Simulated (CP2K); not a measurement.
# Two attempts at CH6B2OS (SMILES BOCBS)

Aim: the energy of CH6B2OS at GFN2-xTB.

The results are computed with CP2K 2026.2.

2 further runs of the same task are left out: 2 set aside as unsound or not needed.

## 1. The system as given

CH6B2OS has 11 atoms, charge 0, and is taken as a singlet. SMILES: `BOCBS`. Geometry: relaxed at GFN2-xTB. This is one conformer, not always the lowest.

Bond lengths: B1–O2 1.318 Å, O2–C3 1.420 Å, C3–B4 1.586 Å, B4–S5 1.759 Å, B1–H6 1.184 Å, B1–H7 1.172 Å, C3–H8 1.102 Å, C3–H9 1.099 Å, B4–H10 1.168 Å, S5–H11 1.333 Å. Some angles: B1–O2–C3 124.6°, O2–C3–B4 114.3°, C3–B4–S5 119.4°, O2–B1–H6 122.4°, O2–B1–H7 115.5°, O2–C3–H8 109.9°, O2–C3–H9 106.7°, B4–C3–H8 109.3°, B4–C3–H9 110.4°, C3–B4–H10 119.8°.

## 2. First attempt

Input file molecule.inp:

```
&global
 project molecule
 run_type ENERGY
 print_level MEDIUM
&end global

&force_eval
 method Quickstep
 &dft
  # Quickstep
  &qs
   method XTB
   eps_default 1.0E-10
   &xtb
    gfn_type TBLITE
    &tblite
     method GFN2
    &end tblite
    check_atomic_charges F
   &end xtb
  &end qs
  &poisson
   periodic NONE
   poisson_solver ANALYTIC
  &end poisson
  &scf
   scf_guess ATOMIC
   eps_scf 1.0E-06
   max_scf 68
   added_mos 4
   &diagonalization
    algorithm STANDARD
   &end diagonalization
   &mixing
    method DIRECT_P_MIXING
    alpha 0.4
   &end mixing
  &end scf
  &print
   &moments
    periodic F
    reference COM
    max_moment 1
   &end moments
   &mo ON
    energies T
    occupation_numbers T
    ndigits 6
    &each
     qs_scf 0
    &end each
    add_last NUMERIC
   &end mo
   &hirshfeld OFF
   &end hirshfeld
  &end print
 &end dft
 &subsys
  &cell
   abc 15.9 16.8 15.4
   periodic NONE
  &end cell
  &coord
   B     -0.186790     1.666510     1.187460
   O     -0.201100     1.197420    -0.044180
   C     -0.799630    -0.029500    -0.433600
   B      0.235130    -1.193590    -0.732990
   S      1.952150    -0.909090    -0.475810
   H     -0.719840     1.108550     2.085810
   H      0.380310     2.681040     1.334380
   H     -1.508770    -0.362600     0.340760
   H     -1.406190     0.182960    -1.325110
   H      0.585130    -1.193590    -0.732990
   H      2.405020    -2.112580    -0.826530
  &end coord
  &topology
   &center_coordinates
   &end center_coordinates
  &end topology
 &end subsys
&end force_eval
```

Command:

```bash
$ OMP_NUM_THREADS=1 cp2k.psmp -i molecule.inp -o molecule.out
```

The program printed:

```text
CP2K| version string:                                       CP2K version 2026.2
[...]
 GLOBAL| Method name                                                        CP2K
[...]
 GLOBAL| Run type                                                         ENERGY
[...]
                             - Atoms:                                         11
[...]
                             - Spherical basis functions:                     31
[...]
 *** WARNING in particle_methods.F:720 :: The distance between the atoms 4 ***
 *** and 10 is only 0.350 angstrom and thus smaller than the threshold of  ***
 *** 0.500 angstrom                                                        ***
[...]
 Number of electrons:                                                         28
[...]
  *** SCF run converged in    15 steps ***
[...]
  Fermi energy:                                                -0.27992254431810
[...]
 TB_DIPOLE| Moment [Debye]         -0.06084412      -3.35612870      -1.40900659
 TB_DIPOLE| Derivative [a.u.]       0.00000000       0.00000000       0.00000000
[...]
 ENERGY| Total FORCE_EVAL ( QS ) energy [hartree]            -10.199443481436248
[...]
```

Run time: 1.2 s. Hardware: 1 thread of Intel Xeon Platinum 8488C (Sapphire Rapids), shared host; peak memory 0.19 GiB.

## 3. Reading the log

It ran to the end. The result can't be trusted all the same.

What is wrong: two atoms lie on top of or far too near each other. As the program read them, the closest atoms are 0.35 Å apart, against 1.10 Å in the sound input.

## 4. Try two

Edit molecule.inp of step 2 so:

```diff
@@ -1,3 +1,3 @@
 &global
- project molecule
+ project_name molecule
  run_type ENERGY
@@ -9,3 +9,4 @@
  &dft
-  # Quickstep
+  charge 0
+  multiplicity 1
   &qs
@@ -28,4 +29,4 @@
    eps_scf 1.0E-06
-   max_scf 68
-   added_mos 4
+   max_scf 150
+   added_mos 6
    &diagonalization
@@ -37,2 +38,6 @@
    &end mixing
+   &smear ON
+    method FERMI_DIRAC
+    electronic_temperature [K] 300
+   &end smear
   &end scf
@@ -59,3 +64,3 @@
   &cell
-   abc 15.9 16.8 15.4
+   abc [angstrom] 15.9 16.9 15.4
    periodic NONE
@@ -72,3 +77,3 @@
    H     -1.406190     0.182960    -1.325110
-   H      0.585130    -1.193590    -0.732990
+   H     -0.150290    -2.229100    -1.110180
    H      2.405020    -2.112580    -0.826530
```

Command:

```bash
$ OMP_NUM_THREADS=1 cp2k.psmp molecule.inp > molecule.out
```

The program printed:

```text
CP2K| version string:                                       CP2K version 2026.2
[...]
 GLOBAL| Method name                                                        CP2K
[...]
 GLOBAL| Run type                                                         ENERGY
[...]
                             - Atoms:                                         11
[...]
                             - Spherical basis functions:                     31
[...]
 Number of electrons:                                                         28
[...]
  *** SCF run converged in    15 steps ***
[...]
  Fermi energy:                                                -0.28816857590278
[...]
 TB_DIPOLE| Moment [Debye]         -0.17550086      -2.37629551      -0.91146664
 TB_DIPOLE| Derivative [a.u.]       0.00000000       0.00000000       0.00000000
[...]
 ENERGY| Total FORCE_EVAL ( QS ) energy [hartree]            -15.030051929871851
[...]
```

Wall time 1.1 s (1 thread of Intel Xeon Platinum 8488C (Sapphire Rapids), shared host); peak memory 0.19 GiB.

## 5. What came out

Level: GFN2-xTB.

| quantity | value |
| --- | --- |
| total energy | -15.03005 Eh |
| dipole moment (from atomic charges alone) | 2.55 D |
| HOMO energy | -10.99 eV |
| LUMO energy | -6.95 eV |
| HOMO–LUMO gap | 4.05 eV |

What this shows: The first attempt's energy was +131.448 eV off this one. The dipole comes from point charges on the atoms alone, without atomic dipoles, so it is partial.
